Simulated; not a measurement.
# Ba6Bi2B: the cost of one run

Program: an electronic-structure code. Level of theory: reference: DFT r2SCAN, plane waves, PAW, scalar-relativistic, no spin polarisation. These are calculated values, not measurements.

### Step 1. Starting point

It takes space group P-62m (No. 189, hexagonal). The conventional cell has a = 9.023 Å, b = 9.023 Å, c = 4.570 Å, α = 90.00°, β = 90.00°, γ = 120.00°. Around B (site symmetry -62m) lie 9 Ba at 3.12 to 3.60 Å. Around Ba (site symmetry m2m) lie 2 B at 3.12 Å and 2 Bi at 3.54 Å. Ba (site symmetry m2m) is surrounded by 4 Bi at 3.58 Å and 1 B at 3.60 Å and 6 Ba at 3.88 to 4.02 Å. Bi (site symmetry -6) is surrounded by 9 Ba at 3.54 to 3.58 Å.

As a file:

```xyz
9
Lattice="9.0232 0.0000 0.0000 -4.5116 7.8143 0.0000 0.0000 0.0000 4.5704" Properties=species:S:1:pos:R:3 pbc="T T T"
B     0.0000    0.0000    2.2852
Ba    2.1204    0.0000    0.0000
Ba    3.4514    5.9779    0.0000
Ba   -1.0602    1.8364    0.0000
Ba    5.4229    0.0000    2.2852
Ba    1.8001    3.1179    2.2852
Ba   -2.7115    4.6964    2.2852
Bi   -0.0005    5.2098    0.0000
Bi    4.5120    2.6045    0.0000
```

### Step 2. The reference run

The input, input.yaml:

```yaml
crystal:
  lattice:
    - [9.023161, 0.0, 0.0]
    - [-4.51158, 7.81429, 0.0]
    - [0.0, 0.0, 4.570358]
  atoms:
    - { symbol: B, position: [0.0, 0.0, 0.5] }
    - { symbol: Ba, position: [0.235, 0.0, 0.0] }
    - { symbol: Ba, position: [0.765, 0.765, 0.0] }
    - { symbol: Ba, position: [0.0, 0.235, 0.0] }
    - { symbol: Ba, position: [0.601, 0.0, 0.5] }
    - { symbol: Ba, position: [0.399, 0.399, 0.5] }
    - { symbol: Ba, position: [0.0, 0.601, 0.5] }
    - { symbol: Bi, position: [0.3333, 0.6667, 0.0] }
    - { symbol: Bi, position: [0.6667, 0.3333, 0.0] }
  symmetry: { tolerance: 0.0003 }
kpoints:
  mp_grid: { grid: [3, 3, 4], shift: [0, 0, 0] }
magnetization:
  spin_polarized: false
scf:
  occupations: { method: cold, width: 0.0841 }
hamiltonian:
  pseudopotentials: { kind: paw }
  xc: r2scan
basis:
  ecutwfc: 500
output:
  forces: true
  stress: true
  eigenvalues: true
```

Started as:

```
dft run input.yaml --threads 1 --pin off --max-ram 2560MiB --backend cpu --events-out ev --progress --plain --runs-dir out
```

What time and memory should one allow on 1 thread of Intel Xeon 6975P-C (Granite Rapids), shared host?

About 20 s, with a peak of 1.3 GiB.
